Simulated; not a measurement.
# MgBr (SMILES [Mg][Br]) at USVWN5/STO-3G

Aim: the electronic atomisation energy of MgBr at USVWN5/STO-3G, from 3 runs. 

Program for the calculation: unnamed code.

44 further runs of the same task are left out: 10 that didn't finish, 34 set aside as unsound or not needed.

### 1 The system as given

MgBr: 2 atoms, total charge 0, spin state doublet. SMILES: `[Mg][Br]`. The shape is that of a PBE0-D4/def2-TZVP optimisation.

Bond lengths: Mg1–Br2 2.369 Å.

### 2 A single-point energy at USVWN5/STO-3G

The input, in.yaml:

```yaml
basis:
  gaussian:
    orbitals: STO-3G
crystal:
  periodic: [false, false, false]
  atoms:
    - {symbol: Mg, position_ang: [-0.994600, 0.306400, -0.519100]}
    - {symbol: Br, position_ang: [1.024100, -0.366500, 0.523200]}
magnetization:
  spin_polarized: true
  initial_magnetization: 1
hamiltonian:
  xc: {name: SVWN5}
accuracy: high
```

Started as:

```bash
$ dft run in.yaml --threads 1 --pin off --max-ram 2610MiB --events-out events.jsonl --progress --plain --runs-dir runs
```

Log:

```text
Warning: RAYON_NUM_THREADS=1 ignored (pool sized by the plan → 1); use --threads N
Functional definition: SVWN5
  name "SVWN5"
  exchange = slater_x
  correlation = vwn5_c
360 factors; integrals over basis functions are off by at most 6.0e-9 eV
mean field evaluation 1: about -74526.1111 eV, gradient 1.2e1 eV
mean field evaluation 2: about -74524.4576 eV, gradient 1.8e1 eV
mean field evaluation 4: about -74527.4359 eV, gradient 2.9e-1 eV
mean field evaluation 8: about -74527.4302 eV, gradient 9.9e-4 eV
mean field evaluation 16: about -74527.4302 eV, gradient 2.2e-8 eV
mean field -74527.43020067 eV, -2738.8325433682 hartree, gradient 2.2e-8 eV, S^2 0.750516; 0 other end points of the search recorded, 0 dependent functions left out
reference -74527.43020216 eV, -2738.8325434228 hartree; 24, 23 occupied and 3, 4 virtual orbitals, 360 factors
Total energy: -74527.43020216 eV, -2738.8325434228 hartree
```

It took 1.1 s on 1 thread of Arm Neoverse V1, shared host; peak memory 0.11 GiB.

### 3 The Br atom at the same level

The input, molecule.yaml:

```yaml
crystal:
  periodic: [false, false, false]
  atoms:
    - {symbol: Br, position_ang: [0.000000, 0.000000, 0.000000]}
basis:
  gaussian:
    orbitals: STO-3G
total_charge: 0
magnetization:
  spin_polarized: true
  initial_magnetization: 1
hamiltonian:
  xc: {name: SVWN5}
accuracy: high
```

Run the same way, it converges to -2542.16771 Eh (log not shown).

### 4 The Mg atom, same level

The input, input.yaml:

```yaml
crystal:
  periodic: [false, false, false]
  atoms:
    - {symbol: Mg, position_ang: [0.000000, 0.000000, 0.000000]}
basis:
  gaussian:
    orbitals: STO-3G
hamiltonian:
  xc: {name: SVWN5}
accuracy: high
```

Run the same way, it converges to -196.49074 Eh (log not shown).

### 5 Outcome

Level: USVWN5/STO-3G.

| quantity | value |
| --- | --- |
| molecule: total energy | -2738.83254 Eh |
| molecule: ⟨S²⟩ | 0.751 |
| Br atom: total energy | -2542.16771 Eh |
| Br atom: ⟨S²⟩ | 0.750 |
| Mg atom: total energy | -196.49074 Eh |
| electronic atomisation energy | 4.737 eV |

**Reading.** Taking the molecule apart into free atoms costs 4.74 eV (109 kcal/mol), before zero-point energy and without spin-orbit coupling. In a minimal basis such a difference can be off by several eV, whatever the method.
